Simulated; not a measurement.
# Monolayer of MoS2, 3 atoms, biaxial strain -2.0 %

Wanted: energy and frontier levels of the defect-free cell (PBEsol, HSE06 and r²SCAN).

Program: an electronic-structure code, PAW, plane waves. These are calculated values, not measurements.

## (1) The starting cell

3 atoms (1 Mo, 2 S); a = 3.078 Å, b = 3.078 Å, c = 18.000 Å, α = 90.00°, β = 90.00°, γ = 120.00°.

Plan of the steps: (2) PBEsol relaxation at a 9×9×1 mesh, on 1 × NVIDIA GB300 with 8 threads of Arm Neoverse-V2; (3) HSE06 single point at a 6×6×1 mesh, on 1 × NVIDIA GB300 with 8 threads of Arm Neoverse-V2; (4) r²SCAN single point at a 6×6×1 mesh, on 1 × NVIDIA GB300 with 8 threads of Arm Neoverse-V2.

Coordinates:

```cif
data_structure
_symmetry_space_group_name_H-M 'P 1'
_symmetry_Int_Tables_number 1
_cell_length_a 3.0777
_cell_length_b 3.0777
_cell_length_c 18.0000
_cell_angle_alpha 90.000
_cell_angle_beta 90.000
_cell_angle_gamma 120.000
_cell_volume 147.66
loop_
_atom_site_label
_atom_site_type_symbol
_atom_site_fract_x
_atom_site_fract_y
_atom_site_fract_z
_atom_site_occupancy
Mo1 Mo 0.33333 0.66667 0.50000 1
S1 S 0.66667 0.33333 0.58658 1
S2 S 0.66667 0.33333 0.41342 1
```

## (2) Relaxing the atoms with PBEsol

in.yaml reads:

```yaml
crystal:
  lattice:
    - [3.077737, 0.000000, 0.000000]
    - [-1.538869, 2.665398, 0.000000]
    - [0.000000, 0.000000, 18.000000]
  atoms:
    - { symbol: Mo, position: [0.333333, 0.666667, 0.500000] }
    - { symbol: S, position: [0.666667, 0.333333, 0.586577] }
    - { symbol: S, position: [0.666667, 0.333333, 0.413423] }
kpoints:
  mp_grid: { grid: [9, 9, 1] }
hamiltonian:
  xc: pbesol
scf:
  occupations: { method: fermi_dirac, width: 0.01 }
relax:
  f_tol: 0.03
  max_steps: 80
  escape_saddle: false
  adjacent_minimum: "off"
output:
  forces: true
  eigenvalues: true
  populations: true
```

The runs that follow: HSE06 single point; Single point with r²SCAN.

Q: Predict the outcome of this session. Wanted: for each run, top filled to lowest empty; top filled below vacuum; energy.

**Answer**, as computed:

| level | time | k points | top filled to lowest empty (eV) | top filled below vacuum (eV) | energy (eV/atom) |
| --- | --- | --- | --- | --- | --- |
| PBEsol, relaxation | 2.3 s (GPU) | 9×9×1 | 1.91 | 5.87 | -2223.3678 |
| HSE06 | 3.5 s (GPU) | 6×6×1 | 2.45 | 6.26 | -2255.2589 |
| r²SCAN | 1.6 s (GPU) | 6×6×1 | 2.00 | 6.04 | -2260.6681 |

```
     quantity                             value
   relaxation  4 recorded steps, 0.01 eV gained
largest shift      0.02 Å (S2 and others alike)
```

Relaxation gains 0.01 eV, with shifts up to 0.02 Å (S2 and others alike). At the same k points, r²SCAN gives a spacing 0.44 eV smaller than the 2.45 eV of HSE06. The relaxation ran on other k points, so part of any difference from the later rows can come from the mesh. Spin–orbit coupling is left out, which matters for the band edges of the heavier elements here.
